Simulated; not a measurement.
# Sc4AlAs: a trial structure relaxed, part 2 of 2

Aim: relax Sc4AlAs from this start, MgInCu4 type (F-43m, No. 216), and see where it ends.

DFT PBE, scalar-relativistic, plane waves, PAW.

### Step 4. Relaxing cell and atoms


Input file input.yaml:

```yaml
crystal:
  lattice:
    - [0.0, 4.0392832103, 4.0392832103]
    - [4.0392832103, 0.0, 4.0392832103]
    - [4.0392832103, 4.0392832103, 0.0]
  atoms:
    - { symbol: Sc, position: [0.1272954816, 0.6242348395, 0.6242348395] }
    - { symbol: Sc, position: [0.6242348395, 0.6242348395, 0.6242348395] }
    - { symbol: Sc, position: [0.6242348395, 0.1272954816, 0.6242348395] }
    - { symbol: Sc, position: [0.6242348395, 0.6242348395, 0.1272954816] }
    - { symbol: Al, position: [0.25, 0.25, 0.25] }
    - { symbol: As, position: [0.0, 0.0, 0.0] }
basis:
  ecutwfc: 420
kpoints:
  mp_grid: { grid: [8, 8, 8] }
hamiltonian:
  xc: pbe
scf:
  occupations: { method: gaussian, width: 0.1 }
output:
  forces: true
  stress: true
  eigenvalues: true
relax:
  adjacent_minimum: "off"
  f_tol: 0.01
  max_steps: 80
  cell: { stress_tol: 0.05 }
```

Command:

```
$ dft run input.yaml --threads 1 --pin off --max-ram 2560MiB --backend cpu --events-out ev --progress --plain --runs-dir out
```

Log, shortened:

```text
Warning: RAYON_NUM_THREADS=1 ignored (pool sized by the plan → 1); use --threads N
[...]
Pseudopotentials: kind: paw
Pseudopotential: Sc, paw, valence charge 11, recommended cutoff 420 eV (normal), Sc.paw
Pseudopotential: Al, paw, valence charge 3, recommended cutoff 420 eV (normal), Al.paw
Pseudopotential: As, paw, valence charge 15, recommended cutoff 420 eV (normal), As.paw
Functional definition: PBE
[...]
Crystal: 6 atoms, lattice volume = 131.808 Å³
Basis set: ecut = 420 eV, 2637 PW (Γ), exchange–correlation on 80×80×80 points (8 copies of the dense FFT grid, shifted against one another)
Bands: 38, of which v1, the nominal top of the filled ones, is band 31 counted from 1 (30 counted from 0)
Symmetry: 24 space group operations
Space group: F-43m (ITA 216), of the structure as read, at distance tolerance 5.1e-5 Å
k-points: 29 of 512 (time reversal used)
[...]
  P = ⅓ Tr σ = -0.0113 GPa (-0.113 kbar)
--- Band table (eV; the first three rows and the last of 29) ---
[...]
--- Relaxed structure (3 steps of the walk, 3 accepted, 1 SCFs on fresh bases) ---
  F+E_penalty+E_count = -13936.05368397 eV   max|allowed force component| = 4.338e-3 eV/Å   (the final SCF, on the basis selected at the relaxed cell)
  cell:  # Å, volume = 132.9412 Å³
    - [-1.0509204817847155e-33, 4.0508221766578485, 4.0508221766578485]
    - [4.0508221766578485, 7.1972129964650195e-34, 4.0508221766578485]
    - [4.0508221766578485, 4.0508221766578485, 3.783313734424976e-33]
  atoms:
    - { symbol: Sc, position: [0.12709584479655245, 0.6243013850678159, 0.6243013850678159] }
    - { symbol: Sc, position: [0.6243013850678159, 0.6243013850678159, 0.6243013850678159] }
    - { symbol: Sc, position: [0.6243013850678159, 0.12709584479655245, 0.6243013850678159] }
    - { symbol: Sc, position: [0.6243013850678159, 0.6243013850678159, 0.12709584479655245] }
    - { symbol: Al, position: [0.25, 0.25, 0.25] }
    - { symbol: As, position: [1.2739199788164792e-17, 1.271235833843131e-17, 1.2712358338431312e-17] }
```

Wall time 1.7 min (1 thread of Arm Neoverse N1, shared host); peak memory 0.43 GiB.

Step by step:

| step | E - E(step 1) (eV/cell) | largest force component (eV/Å) | pressure (GPa) | volume (Å³) |
| --- | --- | --- | --- | --- |
| 1 | 0.0000 | 0.0169 | 0.42 | 131.81 |
| 2 | -0.0012 | 0.0175 | -0.03 | 132.99 |
| 3 | -0.0013 | 0.0043 | -0.01 | 132.94 |
| 4 | -0.0015 | 0.0043 | -0.01 | 132.94 |

Step 1 is the start. Step 4 repeats the geometry before it on a plane-wave basis chosen anew for that cell, so its energy need not be comparable with the rows above.

Lengths and angles in the start's conventional setting:

|  | before | after | change |
| --- | --- | --- | --- |
| a (Å) | 8.079 | 8.102 | +0.3 % |
| b (Å) | 8.079 | 8.102 | +0.3 % |
| c (Å) | 8.079 | 8.102 | +0.3 % |
| volume (Å³/atom) | 21.97 | 22.16 | +0.9 % |
| shortest distance (Å) | 2.839 | 2.848 | +0.3 % |
| space group (0.01 Å) | F-43m | F-43m | same |

The run keeps the 24 symmetry operations of the start, so it could not have lowered the symmetry.

### Step 5. Results

This closing draws on all 2 parts. Changes of volume or cell count from the first structure of part 1.

Formation energies count from the elements, computed with the same settings in runs not shown here.

```
                          quantity                                                                      value
               cell (conventional)  a = 8.102 Å, b = 8.102 Å, c = 8.102 Å, α = 90.00°, β = 90.00°, γ = 90.00°
                       space group                                                            F-43m (No. 216)
                            volume                                                              22.16 Å³/atom
                   gap on the mesh                                                               none (metal)
formation energy from the elements                                                             +0.141 eV/atom
```

**Reading.** The space group stayed F-43m, and from the first guess the volume went from 17.80 to 22.16 Å³/atom. The formation energy of +0.14 eV/atom is positive, so the elements lie lower than this structure; another structure of the compound can lie lower.
